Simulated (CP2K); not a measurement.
## CdHgS2: one setting at a time in CP2K

Simulated with CP2K 2026.2. This is a test of settings. The cell was built from a prototype and was relaxed with r2SCAN in plane waves (unnamed code). It may be hypothetical. All runs are without spin polarisation.

The symmetry is P-4m2 (No. 115, tetragonal); conventional cell a = 4.181 Å, c = 5.884 Å, 25.71 Å³ an atom. Around Cd lie 4 S at 2.54 Å; around S lie 2 Cd at 2.54 Å and 2 Hg at 2.57 Å; around Hg lie 4 S at 2.57 Å.

The base run uses PBE in the DZVP-MOLOPT-SR basis.

```
&GLOBAL
 PROJECT run
 RUN_TYPE ENERGY_FORCE
 PRINT_LEVEL LOW
&END GLOBAL
&FORCE_EVAL
 METHOD QS
 STRESS_TENSOR ANALYTICAL
 &DFT
  BASIS_SET_FILE_NAME BASIS_MOLOPT
  POTENTIAL_FILE_NAME GTH_POTENTIALS
  &QS
   EXTRAPOLATION USE_GUESS
  &END QS
  &MGRID
   CUTOFF 350
   REL_CUTOFF 50
  &END MGRID
  &XC
   &XC_FUNCTIONAL PBE
   &END XC_FUNCTIONAL
  &END XC
  &KPOINTS
   SCHEME MONKHORST-PACK 5 5 3
   SYMMETRY F
   FULL_GRID F
  &END KPOINTS
  &SCF
   ADDED_MOS 10
   EPS_SCF 1e-6
   MAX_SCF 80
   &DIAGONALIZATION
   &END DIAGONALIZATION
   &MIXING
    METHOD BROYDEN_MIXING
    ALPHA 0.3
   &END MIXING
   &SMEAR
    METHOD FERMI_DIRAC
    ELECTRONIC_TEMPERATURE [K] 232
   &END SMEAR
   &PRINT
    &ITERATION_INFO
    &END ITERATION_INFO
   &END PRINT
  &END SCF
  &PRINT
   &BAND_STRUCTURE
    FILE_NAME bands.bs
    ADDED_MOS 6
    &KPOINT_SET
     UNITS B_VECTOR
     SPECIAL_POINT 0.00000000 0.00000000 0.00000000
     NPOINTS 0
    &END KPOINT_SET
    &KPOINT_SET
     UNITS B_VECTOR
     SPECIAL_POINT 0.00000000 0.50000000 0.00000000
     NPOINTS 0
    &END KPOINT_SET
    &KPOINT_SET
     UNITS B_VECTOR
     SPECIAL_POINT 0.50000000 0.50000000 0.00000000
     NPOINTS 0
    &END KPOINT_SET
    &KPOINT_SET
     UNITS B_VECTOR
     SPECIAL_POINT 0.00000000 0.00000000 0.50000000
     NPOINTS 0
    &END KPOINT_SET
    &KPOINT_SET
     UNITS B_VECTOR
     SPECIAL_POINT 0.00000000 0.50000000 0.50000000
     NPOINTS 0
    &END KPOINT_SET
    &KPOINT_SET
     UNITS B_VECTOR
     SPECIAL_POINT 0.50000000 0.50000000 0.50000000
     NPOINTS 0
    &END KPOINT_SET
   &END BAND_STRUCTURE
  &END PRINT
 &END DFT
 &SUBSYS
  &CELL
   A 4.18085448 0.00000000 0.00000000
   B -0.00000000 4.18085448 0.00000000
   C -0.00000000 -0.00000000 5.88429734
  &END CELL
  &COORD
   SCALED
   Cd 0.00000000 0.00000000 -0.00000000
   S 0.00000000 0.50000000 0.24655948
   Hg 0.50000000 0.50000000 0.50000000
   S 0.50000000 0.00000000 0.75344052
  &END COORD
  &KIND Cd
   BASIS_SET DZVP-MOLOPT-SR-GTH
   POTENTIAL GTH-PBE
  &END KIND
  &KIND S
   BASIS_SET DZVP-MOLOPT-SR-GTH
   POTENTIAL GTH-PBE
  &END KIND
  &KIND Hg
   BASIS_SET DZVP-MOLOPT-SR-GTH
   POTENTIAL GTH-PBE
  &END KIND
 &END SUBSYS
 &PRINT
  &STRESS_TENSOR
  &END STRESS_TENSOR
  &FORCES
  &END FORCES
 &END PRINT
&END FORCE_EVAL
```

Command: `cp2k.psmp -i run.inp`. It took 9.5 s on 2 threads of Arm Neoverse V1 (shared host), peak memory 0.29 GiB.

It converged with a gap of 0.26 eV and a pressure of 2.47 GPa (positive in compression). Pressures on CP2K's grid carry noise of some tenths of a GPa.

Each further run moved one setting: ELECTRONIC_TEMPERATURE (smearing temperature in K); XC_FUNCTIONAL (functional, with the PBE potentials kept); EPS_SCF (SCF threshold); KPOINTS (Monkhorst-Pack mesh); CUTOFF (density grid cutoff in Ry). Changes are from the base run, which isn't itself converged in every setting; energies of another Hamiltonian, functional, basis or charge aren't compared, and those at a high electronic temperature are mostly its entropy term. CP2K's gap is over the listed points.

| setting | how it ended | gap change (eV) | energy change (meV/atom) | pressure change (GPa) | time (s) |
| --- | --- | --- | --- | --- | --- |
| ELECTRONIC_TEMPERATURE = 3000 | converged | 0.00 | -4.9 | 0.10 | 9.5 |
| XC_FUNCTIONAL = OLYP | converged | 0.34 | – | 1.37 | 9.9 |
| ELECTRONIC_TEMPERATURE = 1000 | converged | 0.00 | -0.4 | 0.03 | 9.6 |
| EPS_SCF = 1e-4 | converged | 0.00 | 0.0 | 0.00 | 7.1 |
| KPOINTS = 2x2x2 | converged | 0.04 | -140.2 | -1.09 | 6.8 |
| CUTOFF = 30 (poor on purpose) | converged | -0.26 | -2804.2 | 35.93 | 8.3 |

ELECTRONIC_TEMPERATURE = 1000 changes nothing that matters here. EPS_SCF = 1e-4 changes nothing that matters here.

Spin-orbit coupling is left out; in compounds of Pb, Bi, Tl or Hg it can lower a gap by up to about 1 eV, split its edges or invert the bands.
